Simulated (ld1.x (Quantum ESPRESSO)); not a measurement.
**Pseudopotential generation for Fe: ultrasoft, PBEsol**

Task: generate the file, and judge it by its errors in other configurations, its logarithmic derivatives, its ghosts and its cutoff.

Method: ld1.x (Quantum ESPRESSO) 7.5, PBEsol, scalar-relativistic.

### Step 1. The atom and the settings

Typed settings, in words:

* element: iron (Fe, Z = 26)
* type: ultrasoft
* frozen core: [Ne]
* valence charge: 16
* reference configuration: 3s2 3p6 3d6 4s2 4p0
* partial waves: 3s (bound): rcut 1.10, rcutus 1.20 bohr; 4s (bound): rcut 1.10, rcutus 1.20 bohr; 3p (bound): rcut 1.20, rcutus 1.25 bohr; 4p (bound, empty): rcut 1.20, rcutus 1.25 bohr; 3d (bound): rcut 1.65, rcutus 1.95 bohr; 3d channel at 0.3 Ry: rcut 1.65, rcutus 1.95 bohr
* local potential: all-electron potential smoothed inside 1.15 bohr (lloc = -1)
* core correction: a·sin(br)/r model core, default radius (core density twice the valence density)
* augmentation charge: PSQ, inside the norm-conserving radii

The outer shells as boxes (Hund's rule for the drawing; the calculation is spin-unpolarised):

```
[Ne] core
3s [↑↓]
3p [↑↓][↑↓][↑↓]
3d [↑↓][↑ ][↑ ][↑ ][↑ ]
4s [↑↓]
4p [  ][  ][  ]
```

### Step 2. The generation run

The input, Fe.in:

```
 &input
   title='Fe', zed=26., rel=1, dft='PBESOL', iswitch=3,
   config='[Ar] 3d6 4s2 4p0',
   nld=3, rlderiv=2.15, eminld=-9.0, emaxld=5.0, deld=0.04
 /
 &inputp
   pseudotype=3, tm=.true., lloc=-1, rcloc=1.15,
   nlcc=.true.,
   which_augfun='PSQ', rmatch_augfun_nc=.true.,
   file_pseudopw='Fe.UPF', file_wfcaegen='ae.wfc', file_wfcncgen='nc.wfc', file_beta='beta', file_chi='chi', file_wfcusgen='us.wfc'
 /
6
3S  1  0   2.00   0.00  1.10  1.20  0.0
4S  2  0   2.00   0.00  1.10  1.20  0.0
3P  2  1   6.00   0.00  1.20  1.25  0.0
4P  3  1   0.00   0.00  1.20  1.25  0.0
3D  3  2   6.00   0.00  1.65  1.95  0.0
3D  3  2   0.00   0.30  1.65  1.95  0.0
 &test
   configts(1)='3s2 3p6 3d6 4s2 4p0'
 /
```

On the command line:

```
$ ld1.x < Fe.in > Fe.out
```

The output, Fe.out (without the banner and most projector matrices):

```text
     Program LD1 v.7.5
     --------------------------- All-electron run ----------------------------

     Fe
     scalar relativistic calculation

     atomic number is 26.00
     dft =PBESOL   lsd =0 sic =0 latt =0  beta=0.20 tr2=1.0E-14
     Exchange-correlation= PBESOL
                           (   1   4  10   8   0   0   0)
     mesh =1191 r(mesh) = 101.18024 a.u. xmin = -7.00 dx = 0.01250
     1 Ry =  13.60569312 eV, c = 137.03599908

     n l     nl                  e(Ry)          e(Ha)          e(eV)
     1 0     1S 1( 2.00)      -513.8799      -256.9400     -6991.6928
     2 0     2S 1( 2.00)       -60.1837       -30.0918      -818.8409
     2 1     2P 1( 6.00)       -51.3016       -25.6508      -697.9943
     3 0     3S 1( 2.00)        -6.8917        -3.4458       -93.7661
     3 1     3P 1( 6.00)        -4.4043        -2.2022       -59.9241
     3 2     3D 1( 6.00)        -0.5534        -0.2767        -7.5291
     4 0     4S 1( 2.00)        -0.3903        -0.1952        -5.3104
     4 1     4P 1( 0.00)        -0.0955        -0.0477        -1.2992

     final scf error:  3.1E-15 reached in  33 iterations

     Etot =   -2542.526533 Ry,   -1271.263267 Ha,  -34592.835771 eV

     Ekin =    2572.635545 Ry,    1286.317773 Ha,   35002.489744 eV
     Encl =   -6082.404145 Ry,   -3041.202072 Ha,  -82755.324243 eV
     Eh   =    1075.906622 Ry,     537.953311 Ha,   14638.455326 eV
     Exc  =    -108.664556 Ry,     -54.332278 Ha,   -1478.456598 eV

     normalization and overlap integrals

     s(1S/1S) =  1.000000  <r> =   0.0585  <r2> =    0.0046  r(max) =   0.0385
     s(2S/2S) =  1.000000  <r> =   0.2672  <r2> =    0.0843  r(max) =   0.2213
     s(2P/2P) =  1.000000  <r> =   0.2357  <r2> =    0.0683  r(max) =   0.1790
     s(3S/3S) =  1.000000  <r> =   0.8113  <r2> =    0.7603  r(max) =   0.6990
     s(3P/3P) =  1.000000  <r> =   0.8582  <r2> =    0.8698  r(max) =   0.7167
     s(3D/3D) =  1.000000  <r> =   1.1413  <r2> =    1.7660  r(max) =   0.7078
     s(4S/4S) =  1.000000  <r> =   2.9755  <r2> =   10.3099  r(max) =   2.4095
     s(4P/4P) =  1.000000  <r> =   4.4149  <r2> =   23.5862  r(max) =   3.2933

     ------------------------ End of All-electron run ------------------------

     --------------------- Generating US pseudopotential ---------------------

      Generating local potential from pseudized AE potential:
      Matching radius rcloc =   1.1500

      Local pseudo, rcloc= 1.152 Estimated cut-off energy=    18.68 Ry

      Computing core charge for nlcc:

       r > 0.39 : true rho core
       r < 0.39 : rho core = a sin(br)/r    a=  47.16  b=   6.70

      Integrated core pseudo-charge :   3.74
      Wfc-us  3S rcutus= 1.212  Estimated cut-off energy=    35.94 Ry
      Wfc-us  4S rcutus= 1.212  Estimated cut-off energy=    70.77 Ry
      Wfc-us  3P rcutus= 1.242  Estimated cut-off energy=    53.49 Ry
      Wfc-us  4P rcutus= 1.242  Estimated cut-off energy=    93.76 Ry
      Wfc-us  3D rcutus= 1.948  Estimated cut-off energy=    30.95 Ry
      Wfc-us  3D rcutus= 1.948  Estimated cut-off energy=    53.53 Ry

     Q pseudized with Bessel functions
     Expected ecutrho=     307.6609 due to l1=  1   l2=  2

     ------------------- End of pseudopotential generation -------------------

     [... the all-electron block is printed once more ...]


     Computing logarithmic derivative in   2.13972
     Computing logarithmic derivative in   2.13972
     Computing the partial wave expansion
     R is outside the sphere for l=    0 j= 0.00
     R is outside the sphere for l=    0 j= 0.00
     R is outside the sphere for l=    1 j= 0.00
     R is outside the sphere for l=    1 j= 0.00
     R is outside the sphere for l=    2 j= 0.00
     R is outside the sphere for l=    2 j= 0.00

     ---------------------- Testing the pseudopotential ----------------------

     Fe
     scalar relativistic calculation

     atomic number is 26.00   valence charge is 16.00
     dft =PBESOL   lsd =0 sic =0 latt =0  beta=0.20 tr2=1.0E-14
     mesh =1191 r(mesh) = 101.18024 xmin = -7.00 dx = 0.01250

     n l     nl             e AE (Ry)        e PS (Ry)    De AE-PS (Ry)
     1 0     3S   1( 2.00)       -6.89168       -6.89163       -0.00005
     2 1     3P   1( 6.00)       -4.40434       -4.40430       -0.00004
     3 2     3D   1( 6.00)       -0.55338       -0.55335       -0.00004
     2 0     4S   1( 2.00)       -0.39031       -0.39030       -0.00001
     3 1     4P   1( 0.00)       -0.09549       -0.09549       -0.00001

     eps = 2.5E-15  iter =  6

     Etot =   -2542.526533 Ry,   -1271.263267 Ha,  -34592.835771 eV
     Etotps =  -261.622058 Ry,    -130.811029 Ha,   -3559.549438 eV

     Ekin =      64.298570 Ry,      32.149285 Ha,     874.826608 eV
     Encl =    -543.148724 Ry,    -271.574362 Ha,   -7389.914858 eV
     Ehrt =     211.558232 Ry,     105.779116 Ha,    2878.396379 eV
     Ecxc =     -41.242255 Ry,     -20.621128 Ha,    -561.129468 eV
     (Ecc =     -12.691447 Ry,      -6.345723 Ha,    -172.675932 eV)
     Epseu=      46.912120 Ry,      23.456060 Ha,     638.271902 eV

     ---------------------- End of pseudopotential test ----------------------
```

Wall time 3.8 s (1 thread of Intel Xeon Platinum 8375C at 2.90GHz, shared host). (Generation and the later configuration tests together.)

All-electron and pseudo partial waves u(r) = r·R(r), from the program's wave files:

```tsv
r (bohr)	3s AE	3s PS
0.098	-0.2335	0.3709
0.195	-0.6522	0.7087
0.292	-0.2295	0.9919
0.390	0.3940	1.2040
0.488	0.8779	1.3319
0.585	1.1465	1.3758
0.682	1.2381	1.3466
0.780	1.2090	1.2587
0.878	1.1101	1.1323
0.975	0.9804	0.9891
1.072	0.8426	0.8447
1.170	0.7086	0.7087
1.268	0.5871	0.5871
1.365	0.4820	0.4820
1.463	0.3914	0.3914
1.560	0.3164	0.3164
1.658	0.2537	0.2537
1.755	0.2031	0.2031
1.852	0.1620	0.1620
1.950	0.1285	0.1285
2.047	0.1019	0.1019
2.145	0.0805	0.0805
2.242	0.0636	0.0636
2.340	0.0500	0.0500
2.438	0.0393	0.0393
2.535	0.0309	0.0309
```

[end of part 1 of 2]
